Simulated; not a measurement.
# LaAs: a single-point run

The task is a single-point run on LaAs. The structure is shown as the input types it.

Computed with an electronic-structure code (density functional or hybrid calculation with the settings of its input, plane waves, unless a step's input says otherwise).

4 further runs of the same task are left out: 1 for a known fault of the program, 3 that didn't finish.

### 1 The structure to begin with

The structure is cubic, space group Fm-3m (No. 225). The conventional cell has a = 6.204 Å, b = 6.204 Å, c = 6.204 Å, α = 90.00°, β = 90.00°, γ = 90.00°. La (site symmetry m-3m) has 6 As at 3.10 Å as nearest neighbours. As (site symmetry m-3m) has 6 La at 3.10 Å as nearest neighbours.

Coordinates:

```
CELL_PARAMETERS angstrom
0.00000 3.10203 3.10203
3.10203 0.00000 3.10203
3.10203 3.10203 0.00000
ATOMIC_POSITIONS crystal
La 0.00000 0.00000 0.00000
As 0.50000 0.50000 0.50000
```

### 2 Input and run

input.yaml reads:

```yaml
crystal:
  lattice:
    - [0.0, 3.1020290133, 3.1020290133]
    - [3.1020290133, 0.0, 3.1020290133]
    - [3.1020290133, 3.1020290133, 0.0]
  atoms:
    - { symbol: La, position: [0.0, 0.0, 0.0] }
    - { symbol: As, position: [0.5, 0.5, 0.5] }
kpoints:
  mp_grid: { grid: [4, 4, 4] }
hamiltonian:
  xc: hse06
  pseudopotentials: { kind: uspp }
scf:
  occupations: { method: fermi_dirac, width: 0.02 }
  n_extra_bands: 4
output:
  forces: true
  stress: true
  eigenvalues: true
```

On the command line:

```sh
dft run input.yaml --threads 4 --pin off --max-ram 3686MiB --backend cpu --events-out ev --progress --plain --runs-dir out
```

The program printed:

```text
Error: YAML parse error: error: line 13 column 29: unknown variant `uspp`, expected one of nc, nc_fr, paw, paw_fr, all_electron
  --> <input>:13:29
   |
11 | hamiltonian:
12 |   xc: hse06
13 |   pseudopotentials: { kind: uspp }
   |                             ^ unknown variant `uspp`, expected one of nc, nc_fr, paw, paw_fr, all_electron
14 | scf:
15 |   occupations: { method: fermi_dirac, width: 0.02 }
   |
```

Run time: 0.02 s. Hardware: 4 threads, shared host; peak memory 0.05 GiB.

### 3 Diagnosis

Nothing was computed: the input was turned down at the start. The line that matters: «line 13 column 29: unknown variant `uspp`, expected one of nc, nc_fr, paw, paw_fr, all_electron»



### 4 Results

| quantity | value |
| --- | --- |
| ending | refused |
| cause | value of the wrong kind |

**Reading.** No usable result came of this input.
